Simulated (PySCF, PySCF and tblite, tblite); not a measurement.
# C₅H₁₂Si: a path driven as ring inversion, and NMR exchange, part 2 of 2

PySCF and tblite. Atoms count from 0. Earlier steps stand in the parts before.

## 13. Single-point energy, minimum 1: PBE0/pcSseg-1 in benzene

The job: settings as JSON, then the geometry in Å.

```
{"job": {"kind": "sp", "xc": "PBE0", "basis": "pcSseg-1", "solvent": "benzene", "pop": false}, "charge": 0, "multiplicity": 1}
C     -0.552740    -1.295109     0.128012
C      0.630906    -1.048873    -0.806375
C      1.661324    -0.123432    -0.155526
Si     0.789749     1.351616     0.680753
C     -0.966442     1.243801    -0.033499
C     -1.578377    -0.153811     0.122368
H     -1.062072    -2.220702    -0.151565
H     -0.163782    -1.431921     1.140098
H      1.103543    -2.002663    -1.057093
H      0.270627    -0.611426    -1.739414
H      2.379165     0.208509    -0.906440
H      2.231205    -0.691528     0.581384
H      0.779861     1.210734     2.143498
H      1.412574     2.631328     0.322115
H     -1.634052     1.981338     0.411194
H     -0.909863     1.493010    -1.095203
H     -2.292605    -0.319645    -0.689152
H     -2.141571    -0.198417     1.057133
```

Log:

```text
coarse grid: 14496 points
cycle   1  E = -486.7588931495  dE =  4.514e-01  |g| = 4.409e-01  |ddm| = 3.645e+00
cycle   2  E = -486.7333250534  dE =  2.557e-02  |g| = 5.452e-01  |ddm| = 8.788e-01
cycle   3  E = -486.8115787451  dE = -7.825e-02  |g| = 3.900e-02  |ddm| = 5.256e-01
cycle   4  E = -486.8119154111  dE = -3.367e-04  |g| = 9.803e-03  |ddm| = 5.236e-02
cycle   5  E = -486.8119359836  dE = -2.057e-05  |g| = 3.127e-03  |ddm| = 1.348e-02
cycle   6  E = -486.8119384000  dE = -2.416e-06  |g| = 5.296e-04  |ddm| = 2.952e-03
final grid: 132432 points
cycle   7  E = -486.8491346702  dE = -4.398e-05  |g| = 8.733e-03  |ddm| = 3.009e-02
cycle   8  E = -486.8491222787  dE =  1.239e-05  |g| = 1.117e-02  |ddm| = 1.737e-02
cycle   9  E = -486.8491546863  dE = -3.241e-05  |g| = 4.703e-04  |ddm| = 1.001e-02
cycle  10  E = -486.8491547336  dE = -4.728e-08  |g| = 9.406e-05  |ddm| = 6.245e-04
cycle  11  E = -486.8491547353  dE = -1.725e-09  |g| = 4.699e-05  |ddm| = 1.336e-04
cycle  12  E = -486.8491547358  dE = -5.055e-10  |g| = 7.323e-06  |ddm| = 4.371e-05
converged SCF energy = -486.8491547358
```

It took 10 s on 1 thread of Arm Neoverse V1, shared host; peak memory 0.65 GiB.

Key values: HOMO -7.71 eV, LUMO 1.10 eV; dipole 0.72 D.

Single-point energy, minimum 2: PBE0/pcSseg-1 in benzene:

The job: settings as JSON, then the geometry in Å.

```
{"job": {"kind": "sp", "xc": "PBE0", "basis": "pcSseg-1", "solvent": "benzene", "pop": false}, "charge": 0, "multiplicity": 1}
C     -0.656803    -1.329643    -0.341549
C      0.769237    -0.978657    -0.783221
C      1.544433    -0.176782     0.261115
Si     0.760335     1.552212     0.398420
C     -1.060428     1.172706    -0.005961
C     -1.376676    -0.244734     0.468848
H     -1.241010    -1.555685    -1.237527
H     -0.631844    -2.240651     0.262290
H      1.295889    -1.909683    -1.012040
H      0.731111    -0.400157    -1.709528
H      2.591899    -0.117582    -0.035707
H      1.521793    -0.706051     1.214514
H      0.905079     2.091268     1.756056
H      1.337061     2.478357    -0.583446
H     -1.733862     1.875405     0.485346
H     -1.259358     1.249120    -1.075580
H     -2.452947    -0.431417     0.410794
H     -1.096598    -0.330898     1.521610
```

Log:

```text
coarse grid: 14496 points
cycle   1  E = -486.7606582090  dE =  4.520e-01  |g| = 4.426e-01  |ddm| = 3.656e+00
cycle   2  E = -486.7338385898  dE =  2.682e-02  |g| = 5.511e-01  |ddm| = 8.910e-01
cycle   3  E = -486.8137324763  dE = -7.989e-02  |g| = 3.864e-02  |ddm| = 5.328e-01
cycle   4  E = -486.8140589318  dE = -3.265e-04  |g| = 9.899e-03  |ddm| = 5.105e-02
cycle   5  E = -486.8140791736  dE = -2.024e-05  |g| = 3.453e-03  |ddm| = 1.335e-02
cycle   6  E = -486.8140820697  dE = -2.896e-06  |g| = 5.020e-04  |ddm| = 3.031e-03
final grid: 132432 points
cycle   7  E = -486.8509151755  dE = -4.020e-05  |g| = 8.348e-03  |ddm| = 3.037e-02
cycle   8  E = -486.8509034715  dE =  1.170e-05  |g| = 1.075e-02  |ddm| = 1.682e-02
cycle   9  E = -486.8509334304  dE = -2.996e-05  |g| = 4.204e-04  |ddm| = 9.647e-03
cycle  10  E = -486.8509334676  dE = -3.729e-08  |g| = 8.759e-05  |ddm| = 5.536e-04
cycle  11  E = -486.8509334691  dE = -1.414e-09  |g| = 4.590e-05  |ddm| = 1.185e-04
cycle  12  E = -486.8509334695  dE = -4.876e-10  |g| = 5.265e-06  |ddm| = 4.010e-05
converged SCF energy = -486.8509334695
```

Run time: 10 s. Hardware: 1 thread of Arm Neoverse V1, shared host; peak memory 0.65 GiB.

In short: HOMO -7.75 eV, LUMO 1.17 eV; dipole 0.65 D.

## 14. Single-point energy, saddle of leg 3: PBE0/pcSseg-1 in benzene

The job: settings as JSON, then the geometry in Å.

```
{"job": {"kind": "sp", "xc": "PBE0", "basis": "pcSseg-1", "solvent": "benzene", "pop": false}, "charge": 0, "multiplicity": 1}
C     -0.665317    -1.190155    -0.583643
C      0.876038    -1.109811    -0.645679
C      1.516133    -0.135167     0.343977
Si     0.720704     1.584215     0.210193
C     -1.137007     1.166168     0.230585
C     -1.332598    -0.327513     0.486552
H     -1.077907    -0.895392    -1.551650
H     -0.961614    -2.228386    -0.415583
H      1.292724    -2.106523    -0.475623
H      1.174281    -0.812784    -1.653558
H      2.588527    -0.099041     0.149147
H      1.404657    -0.519668     1.359056
H      1.110406     2.421872     1.351190
H      1.105541     2.242409    -1.045040
H     -1.664399     1.734488     0.997539
H     -1.605353     1.424683    -0.720414
H     -2.402010    -0.560432     0.491066
H     -0.942805    -0.588962     1.471886
```

Log:

```text
coarse grid: 14496 points
cycle   1  E = -486.7579706400  dE =  4.442e-01  |g| = 4.409e-01  |ddm| = 3.652e+00
cycle   2  E = -486.7325026830  dE =  2.547e-02  |g| = 5.449e-01  |ddm| = 8.744e-01
cycle   3  E = -486.8106578769  dE = -7.816e-02  |g| = 3.873e-02  |ddm| = 5.186e-01
cycle   4  E = -486.8109895419  dE = -3.317e-04  |g| = 9.648e-03  |ddm| = 4.950e-02
cycle   5  E = -486.8110090033  dE = -1.946e-05  |g| = 3.273e-03  |ddm| = 1.285e-02
cycle   6  E = -486.8110116141  dE = -2.611e-06  |g| = 5.069e-04  |ddm| = 2.936e-03
final grid: 132432 points
cycle   7  E = -486.8486314852  dE = -4.414e-05  |g| = 8.630e-03  |ddm| = 3.139e-02
cycle   8  E = -486.8486195688  dE =  1.192e-05  |g| = 1.101e-02  |ddm| = 1.719e-02
cycle   9  E = -486.8486509993  dE = -3.143e-05  |g| = 4.578e-04  |ddm| = 9.734e-03
cycle  10  E = -486.8486510436  dE = -4.429e-08  |g| = 9.841e-05  |ddm| = 5.755e-04
cycle  11  E = -486.8486510453  dE = -1.720e-09  |g| = 5.263e-05  |ddm| = 1.247e-04
cycle  12  E = -486.8486510460  dE = -6.573e-10  |g| = 5.513e-06  |ddm| = 4.536e-05
converged SCF energy = -486.8486510460
```

Wall time 11 s (1 thread of Arm Neoverse V1, shared host); peak memory 0.64 GiB.

In short: HOMO -7.72 eV, LUMO 1.05 eV; dipole 0.69 D.

**Single-point energy, minimum 3: PBE0/pcSseg-1 in benzene**

The job: settings as JSON, then the geometry in Å.

```
{"job": {"kind": "sp", "xc": "PBE0", "basis": "pcSseg-1", "solvent": "benzene", "pop": false}, "charge": 0, "multiplicity": 1}
C     -0.617265    -1.032902    -0.745997
C      0.884191    -1.221694    -0.493224
C      1.534076    -0.094541     0.318986
Si     0.658026     1.573128     0.079213
C     -1.163927     1.131277     0.425931
C     -1.350792    -0.387668     0.428916
H     -0.763106    -0.401444    -1.625950
H     -1.056652    -2.008177    -0.969920
H      1.041655    -2.169898     0.028546
H      1.383998    -1.303344    -1.460953
H      2.594218    -0.037940     0.073314
H      1.485880    -0.345037     1.380820
H      1.171992     2.565284     1.030847
H      0.836028     2.077830    -1.289282
H     -1.501657     1.542195     1.378021
H     -1.808702     1.565599    -0.339709
H     -2.416804    -0.624605     0.369421
H     -0.977426    -0.809365     1.364125
```

Log:

```text
coarse grid: 14496 points
cycle   1  E = -486.7590137161  dE =  4.517e-01  |g| = 4.405e-01  |ddm| = 3.646e+00
cycle   2  E = -486.7335280913  dE =  2.549e-02  |g| = 5.446e-01  |ddm| = 8.780e-01
cycle   3  E = -486.8116148259  dE = -7.809e-02  |g| = 3.894e-02  |ddm| = 5.251e-01
cycle   4  E = -486.8119506113  dE = -3.358e-04  |g| = 9.791e-03  |ddm| = 5.229e-02
cycle   5  E = -486.8119711250  dE = -2.051e-05  |g| = 3.125e-03  |ddm| = 1.346e-02
cycle   6  E = -486.8119735378  dE = -2.413e-06  |g| = 5.289e-04  |ddm| = 2.945e-03
final grid: 132432 points
cycle   7  E = -486.8491442747  dE = -3.997e-05  |g| = 8.456e-03  |ddm| = 3.054e-02
cycle   8  E = -486.8491326518  dE =  1.162e-05  |g| = 1.083e-02  |ddm| = 1.693e-02
cycle   9  E = -486.8491630860  dE = -3.043e-05  |g| = 4.545e-04  |ddm| = 9.693e-03
cycle  10  E = -486.8491631305  dE = -4.455e-08  |g| = 9.013e-05  |ddm| = 6.047e-04
cycle  11  E = -486.8491631321  dE = -1.569e-09  |g| = 4.428e-05  |ddm| = 1.238e-04
cycle  12  E = -486.8491631326  dE = -4.462e-10  |g| = 6.497e-06  |ddm| = 4.051e-05
converged SCF energy = -486.8491631326
```

Wall time 12 s (1 thread of Arm Neoverse V1, shared host); peak memory 0.65 GiB.

In short: HOMO -7.71 eV, LUMO 1.10 eV; dipole 0.72 D.

## 15. Single-point energy, saddle of leg 4: PBE0/pcSseg-1 in benzene

The job: settings as JSON, then the geometry in Å.

```
{"job": {"kind": "sp", "xc": "PBE0", "basis": "pcSseg-1", "solvent": "benzene", "pop": false}, "charge": 0, "multiplicity": 1}
C     -0.588312    -1.029682    -0.757830
C      0.855908    -1.293299    -0.333845
C      1.635538    -0.050216     0.131526
Si     0.636343     1.571699     0.196496
C     -1.200459     1.119772     0.418525
C     -1.411561    -0.392156     0.360283
H     -0.605758    -0.377477    -1.634295
H     -1.036255    -1.984224    -1.047089
H      0.836770    -2.029077     0.474468
H      1.378463    -1.759045    -1.172906
H      2.498742     0.100410    -0.517333
H      2.048887    -0.242340     1.122504
H      1.116623     2.396416     1.313428
H      0.813841     2.323690    -1.055494
H     -1.596548     1.508087     1.357139
H     -1.785446     1.587532    -0.375105
H     -2.472804    -0.607141     0.206521
H     -1.123972    -0.842949     1.313008
```

Log:

```text
coarse grid: 14496 points
cycle   1  E = -486.7585518615  dE =  4.441e-01  |g| = 4.371e-01  |ddm| = 3.635e+00
cycle   2  E = -486.7360732121  dE =  2.248e-02  |g| = 5.313e-01  |ddm| = 8.542e-01
cycle   3  E = -486.8103172112  dE = -7.424e-02  |g| = 3.845e-02  |ddm| = 5.049e-01
cycle   4  E = -486.8106476886  dE = -3.305e-04  |g| = 9.819e-03  |ddm| = 5.180e-02
cycle   5  E = -486.8106683899  dE = -2.070e-05  |g| = 3.128e-03  |ddm| = 1.350e-02
cycle   6  E = -486.8106708058  dE = -2.416e-06  |g| = 5.283e-04  |ddm| = 2.927e-03
final grid: 132432 points
cycle   7  E = -486.8478526605  dE = -3.679e-05  |g| = 8.472e-03  |ddm| = 2.918e-02
cycle   8  E = -486.8478413308  dE =  1.133e-05  |g| = 1.078e-02  |ddm| = 1.684e-02
cycle   9  E = -486.8478715288  dE = -3.020e-05  |g| = 3.974e-04  |ddm| = 9.562e-03
cycle  10  E = -486.8478715618  dE = -3.304e-08  |g| = 8.055e-05  |ddm| = 5.298e-04
cycle  11  E = -486.8478715631  dE = -1.219e-09  |g| = 3.968e-05  |ddm| = 1.068e-04
cycle  12  E = -486.8478715634  dE = -3.581e-10  |g| = 5.132e-06  |ddm| = 3.384e-05
converged SCF energy = -486.8478715634
```

Wall time 11 s (1 thread of Arm Neoverse V1, shared host); peak memory 0.65 GiB.

In short: HOMO -7.69 eV, LUMO 1.04 eV; dipole 0.82 D.

## 16. Kinetics and line shapes

The job: settings as JSON, then the geometry in Å.

```
{"job": {"smiles": "C1CC[SiH2]CC1", "charge": 0, "mult": 1, "motion": "ring", "what": "6-membered ring", "atoms": [0, 1, 2, 3, 4, 5], "ring": [0, 1, 2, 3, 4, 5], "study": "path", "level": {"kind": "nmr", "xc": "PBE0", "basis": "pcSseg-1", "solvent": "benzene"}, "fields": [60, 400, 600], "first": 4, "seed": 494, "kind": "path"}, "charge": 0, "multiplicity": 1}
C     -0.652552    -1.298015    -0.055173
C      0.742306    -1.158273    -0.662148
C      1.623564    -0.178341     0.110303
Si     0.796504     1.529157     0.208924
C     -1.009686     1.122436     0.635315
C     -1.512097    -0.044958    -0.212314
H     -1.162685    -2.135035    -0.539841
H     -0.559918    -1.539653     1.006947
H      1.219492    -2.143066    -0.678338
H      0.647820    -0.825638    -1.699073
H      2.602963    -0.120114    -0.366139
H      1.791328    -0.572372     1.114777
H      1.416915     2.367911     1.240455
H      0.868419     2.201930    -1.095919
H     -1.094659     0.853318     1.690173
H     -1.659465     1.985224     0.483367
H     -1.525936     0.247598    -1.265416
H     -2.541073    -0.285793     0.072443
```

Log:

```text
stationary points (kcal/mol above the start)
  n  kind          group   xTB      DFT    lowest mode
  0  minimum      Cs       0.00     0.00     132.4
  1  saddle       C1       4.57     5.71    -109.8
  2  intermediate C1       3.88     4.78     109.4
  3  intermediate C2       3.61     3.66      89.7
  4  saddle       C1       4.57     5.14     -89.1
  5  intermediate C1       3.88     4.78     110.7
  6  saddle       C1       4.57     5.71    -109.9
  7  minimum      Cs      -0.00     0.00     131.4

GFN2-xTB energies: T/K, barrier G, reaction G (kcal/mol), k forward, k back (1/s)
 150.00     4.63    -0.00   5.11e+05   5.07e+05
 200.00     4.70    -0.00   2.64e+07   2.62e+07
 250.00     4.80    -0.00   2.83e+08   2.81e+08
 298.15     4.90    -0.00   1.31e+09    1.3e+09
 350.00     5.03    -0.00   4.26e+09   4.23e+09
 400.00     5.17    -0.01   9.95e+09   9.88e+09
 500.00     5.48    -0.01   3.25e+10   3.23e+10

PBE0/pcSseg-1 + D3(BJ), IEF-PCM benzene energies: T/K, barrier G, reaction G (kcal/mol), k forward, k back (1/s)
 150.00     5.62    -0.00    1.8e+04   1.79e+04
 200.00     5.67    -0.00   2.23e+06   2.21e+06
 250.00     5.75    -0.00   3.98e+07   3.95e+07
 298.15     5.84    -0.00   2.56e+08   2.54e+08
 350.00     5.96    -0.00   1.06e+09   1.06e+09
 400.00     6.09    -0.00   2.96e+09   2.95e+09
 500.00     6.39    -0.01   1.24e+10   1.23e+10
```

Barriers by level (kcal/mol; entropies in cal/(mol K)). Zero-point and thermal terms come from xTB in every row. ΔG‡ leaves symmetry out; the rate counts equivalent paths (a factor of 2) and all 3 saddles; effective ΔG‡, where given, is the barrier that would give that rate by Eyring's equation alone:

```csv
level,ΔE‡,with zero-point,ΔH‡,ΔS‡,ΔG‡ (298 K),ΔE of reaction,k at 298 K (1/s),effective ΔG‡
GFN2-xTB,4.57,4.54,4.15,-2.5,4.90,0.00,1.3e+09,5.01
"PBE0/pcSseg-1 + D3(BJ), IEF-PCM benzene",5.71,5.61,5.27,-1.9,5.84,0.00,2.6e+08,5.98
```

Sites that the driver pairs across this motion, and where their lines would merge (no couplings; faster rotations or exchange between molecules can average them sooner):

```csv
nucleus,sites: shielding (ppm),proton frequency (MHz),spread (Hz),coalescence (K),lines at 298 K
1H,"H8, H17: 29.54; H9, H16: 30.36",60,49,119,1
1H,"H8, H17: 29.54; H9, H16: 30.36",400,328,129,1
1H,"H8, H17: 29.54; H9, H16: 30.36",600,492,131,1
1H,H6: 29.89; H7: 30.64,60,45,118,1
1H,H6: 29.89; H7: 30.64,400,301,128,1
1H,H6: 29.89; H7: 30.64,600,452,130,1
1H,"H10, H15: 30.74; H11, H14: 30.97",60,14,113,1
1H,"H10, H15: 30.74; H11, H14: 30.97",400,91,122,1
1H,"H10, H15: 30.74; H11, H14: 30.97",600,137,124,1
```

## 17. What came out

What follows sums up all 2 parts.

| quantity | value |
| --- | --- |
| barrier (PBE0/pcSseg-1 + D3(BJ), IEF-PCM benzene) | ΔE‡ 5.7, ΔG‡(298 K) 5.8 kcal/mol |
| barrier (GFN2-xTB) | ΔE‡ 4.6 kcal/mol |
| rate at 298 K | 2.6e+08 s⁻¹ |
| end of the path | the start, renumbered or mirrored |
| coalescence of 1H H8 | 131 K at 600 MHz |

What this shows: DFT puts the top 5.7 kcal/mol above the start (xTB: 4.6); the rate from the DFT barrier is 2.6e+08 s⁻¹ at 298 K. An error of 1.4 kcal/mol changes that rate tenfold. The 1H lines of H8 and its partners, 492 Hz apart at 600 MHz, merge at 131 K, so by this path alone the exchange at 298 K is fast for them; other paths were not followed. Low legs of the path were not refined.
